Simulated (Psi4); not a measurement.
# GeH3S (SMILES [S][GeH3]): UB3LYP/cc-pVDZ (sweep point 5)

Aim: the vertical ionisation energy of GeH3S at UB3LYP/cc-pVDZ (sweep point 5), from 2 runs. Input form: a Python script.

The results are computed with Psi4 1.11.

4 further runs of the same task are left out: 4 set aside as unsound or not needed.

**1. The molecule**

GeH3S: 5 atoms, total charge 0, spin state doublet. SMILES: `[S][GeH3]`. The shape is that of a PBE0-D4/def2-TZVP optimisation.

Bond lengths: S1–Ge2 2.210 Å, Ge2–H3 1.536 Å, Ge2–H4 1.538 Å, Ge2–H5 1.536 Å. Angles: S1–Ge2–H3 110.7°, S1–Ge2–H4 104.4°, S1–Ge2–H5 110.7°, H3–Ge2–H4 110.3°, H3–Ge2–H5 110.4°, H4–Ge2–H5 110.3°.

**2. The energy at UB3LYP/cc-pVDZ (sweep point 5)**

calc.py

```python
import psi4

psi4.set_memory('1600 MB')
psi4.set_num_threads(1)
psi4.set_output_file('geh3s.out', False)

geom = psi4.geometry("""
0 2
S      1.402000    -0.324400     1.480500
Ge    -0.107800     0.003300    -0.099700
H     -1.018500     1.187500     0.257300
H      0.717800     0.325900    -1.356400
H     -0.943600    -1.265900    -0.323200
symmetry c1
""")

psi4.set_options({
    'basis': 'cc-pVDZ',
    'reference': 'uks',
    'puream': True,
    'scf_type': 'pk',
    'dft_radial_points': 99,
    'dft_spherical_points': 590,
    'd_convergence': 1e-06,
    'e_convergence': 1e-06,
    'maxiter': 150,
})

energy_value, wavefunction = psi4.energy("b3lyp", molecule=geom, return_wfn=True)
print(f'total energy {energy_value:.8f} hartree = {energy_value * 27.211386:.5f} eV')
```

Launch:

```
$ python calc.py
```

geh3s.out:

```text
[...]
  Running in c1 symmetry.
[...]
  Nuclear repulsion =  164.574407384303015
[...]
  Multiplicity = 2
[...]
  Nalpha       = 26
  Nbeta        = 25
[...]
    Number of basis functions: 60
[...]
   @UKS iter   1: -2476.24379407274546   -2.82869e+00   1.94833e-02 DIIS/ADIIS
[...]
   @UKS iter   8: -2477.00057988151912   -1.65461e-07   9.32635e-07 DIIS
[...]
   @S^2 Observed:                7.529855785E-01
[...]
    Orbital Energies [Eh]
    ---------------------
    Alpha Occupied:
       1A   -398.802423     2A    -88.891458     3A    -49.845228
       4A    -44.367374     5A    -44.366675     6A    -44.366459
       7A     -7.953158     8A     -6.260141     9A     -5.923851
      10A     -5.912784    11A     -5.905629    12A     -4.432569
      13A     -4.430027    14A     -4.429315    15A     -1.250814
      16A     -1.249730    17A     -1.248792    18A     -1.246264
      19A     -1.246134    20A     -0.718271    21A     -0.553119
      22A     -0.375992    23A     -0.365478    24A     -0.336065
      25A     -0.300516    26A     -0.261221
    Alpha Virtual:
[...]
  @UKS Final Energy: -2477.00057988151912
   => Energetics <=
    Nuclear Repulsion Energy =            164.5744073843030151
    One-Electron Energy =               -3773.4670875158731178
    Two-Electron Energy =                1217.0596621965244140
    DFT Exchange-Correlation Energy =     -85.1675619464731000
    Empirical Dispersion Energy =           0.0000000000000000
    VV10 Nonlocal Energy =                  0.0000000000000000
    Total Energy =                      -2477.0005798815191156
[...]
 Multipole Moments:
 ------------------------------------------------------------------------------------
     Multipole            Electronic (a.u.)      Nuclear  (a.u.)        Total (a.u.)
 ------------------------------------------------------------------------------------
 L = 1.  Multiply by 2.5417464519 to convert [e a0] to [Debye]
 Dipole X            :         -2.3926262            2.0172797           -0.3753465
 Dipole Y            :          0.4825680           -0.4002054            0.0823626
 Dipole Z            :         -2.3488691            1.9523111           -0.3965581
 Magnitude           :                                                    0.5522018
[...]
```

Standard output:

```text
total energy -2477.00057988 hartree = -67402.61890 eV
```

It took 21 s on 1 thread of AMD EPYC 7R43 (Zen 3), shared host; peak memory 0.93 GiB.

**3. The singlet cation, same level**

job.py

```python
import psi4

psi4.set_memory(1600000000)
psi4.set_num_threads(1)
psi4.set_output_file('run.log', False)

geom = psi4.geometry("""
1 1
S      1.402000    -0.324400     1.480500
Ge    -0.107800     0.003300    -0.099700
H     -1.018500     1.187500     0.257300
H      0.717800     0.325900    -1.356400
H     -0.943600    -1.265900    -0.323200
symmetry c1
""")

psi4.set_options({
    'puream': True,
    'scf_type': 'pk',
    'dft_radial_points': 99,
    'dft_spherical_points': 590,
    'd_convergence': 1e-06,
    'e_convergence': 1e-06,
})

result, w = psi4.energy("b3lyp/cc-pVDZ", molecule=geom, return_wfn=True)
print(f'total energy {result:.8f} hartree = {result * 27.211386:.5f} eV')
for k, v in sorted(psi4.core.scalar_variables().items()):
    print(f'{k:45s} {v:18.10f}')
```

Launch:

```
$ python job.py
```

run.log:

```text
[...]
  Running in c1 symmetry.
[...]
  Nuclear repulsion =  164.574407384303015
[...]
  Multiplicity = 1
[...]
  Nalpha       = 25
  Nbeta        = 25
[...]
    Number of basis functions: 60
[...]
   @RKS iter   1: -2475.81836695848187   -2.40326e+00   1.97764e-02 DIIS/ADIIS
[...]
   @RKS iter  10: -2476.60256877577012   -4.97030e-08   8.76249e-07 DIIS
[...]
    Orbital Energies [Eh]
    ---------------------
    Doubly Occupied:
       1A   -399.041774     2A    -89.219081     3A    -50.085037
       4A    -44.607532     5A    -44.606525     6A    -44.605725
       7A     -8.274969     8A     -6.499841     9A     -6.247917
      10A     -6.231892    11A     -6.224857    12A     -4.673501
      13A     -4.670174    14A     -4.667084    15A     -1.492120
      16A     -1.490384    17A     -1.487589    18A     -1.485228
      19A     -1.484710    20A     -0.985526    21A     -0.788914
      22A     -0.603588    23A     -0.594302    24A     -0.588312
      25A     -0.521482
[...]
  @RKS Final Energy: -2476.60256877577012
   => Energetics <=
    Nuclear Repulsion Energy =            164.5744073843030151
    One-Electron Energy =               -3760.1714959226783321
    Two-Electron Energy =                1203.8855095798392085
    DFT Exchange-Correlation Energy =     -84.8909898172343844
    Empirical Dispersion Energy =           0.0000000000000000
    VV10 Nonlocal Energy =                  0.0000000000000000
    Total Energy =                      -2476.6025687757701235
[...]
 Multipole Moments:
 ------------------------------------------------------------------------------------
     Multipole            Electronic (a.u.)      Nuclear  (a.u.)        Total (a.u.)
 ------------------------------------------------------------------------------------
 L = 1.  Multiply by 2.5417464519 to convert [e a0] to [Debye]
 Dipole X            :         -1.7270503            2.0172797            0.2902293
 Dipole Y            :          0.3942015           -0.4002054           -0.0060039
 Dipole Z            :         -1.8894529            1.9523111            0.0628582
 Magnitude           :                                                    0.2970190
[...]
```

Standard output:

```text
total energy -2476.60256878 hartree = -67391.78847 eV
CURRENT ENERGY                                  -2476.6025687758
CURRENT REFERENCE ENERGY                        -2476.6025687758
DD SOLVATION ENERGY                                 0.0000000000
DFT FUNCTIONAL TOTAL ENERGY                     -2476.6025687758
DFT TOTAL ENERGY                                -2476.6025687758
DFT VV10 ENERGY                                     0.0000000000
DFT XC ENERGY                                     -84.8909898172
GRID ELECTRONS ALPHA                               25.0000000378
GRID ELECTRONS BETA                                25.0000000378
GRID ELECTRONS TOTAL                               50.0000000756
NUCLEAR REPULSION ENERGY                          164.5744073843
ONE-ELECTRON ENERGY                             -3760.1714959227
PCM POLARIZATION ENERGY                             0.0000000000
PE ENERGY                                           0.0000000000
SCF ITERATION ENERGY                            -2476.6025687758
SCF ITERATIONS                                     10.0000000000
SCF TOTAL ENERGY                                -2476.6025687758
TWO-ELECTRON ENERGY                              1203.8855095798
XC GRID RADIAL POINTS                              99.0000000000
XC GRID SPHERICAL POINTS                          590.0000000000
XC GRID TOTAL POINTS                           276159.0000000000
```

Run time: 16 s. Hardware: 1 thread of AMD EPYC 7R43 (Zen 3), shared host; peak memory 0.93 GiB.

**4. What came out**

At UB3LYP/cc-pVDZ (sweep point 5):

| quantity | value |
| --- | --- |
| doublet GeH3S: total energy | -2477.00058 Eh |
| doublet GeH3S: dipole moment | 1.40 D |
| doublet GeH3S: HOMO energy (highest over α and β) | -6.76 eV |
| doublet GeH3S: LUMO energy (lowest over α and β) | -4.67 eV |
| doublet GeH3S: ⟨S²⟩ | 0.753 |
| singlet cation: total energy | -2476.60257 Eh |
| singlet cation: HOMO energy | -14.19 eV |
| singlet cation: LUMO energy | -13.32 eV |
| singlet cation: HOMO–LUMO gap | 0.87 eV |
| vertical ionisation energy (to the singlet cation) | 10.830 eV |

What this shows: The vertical ionisation energy comes to 10.83 eV (1045 kJ/mol). Only the singlet of the ionised species was computed; a triplet could lie lower.
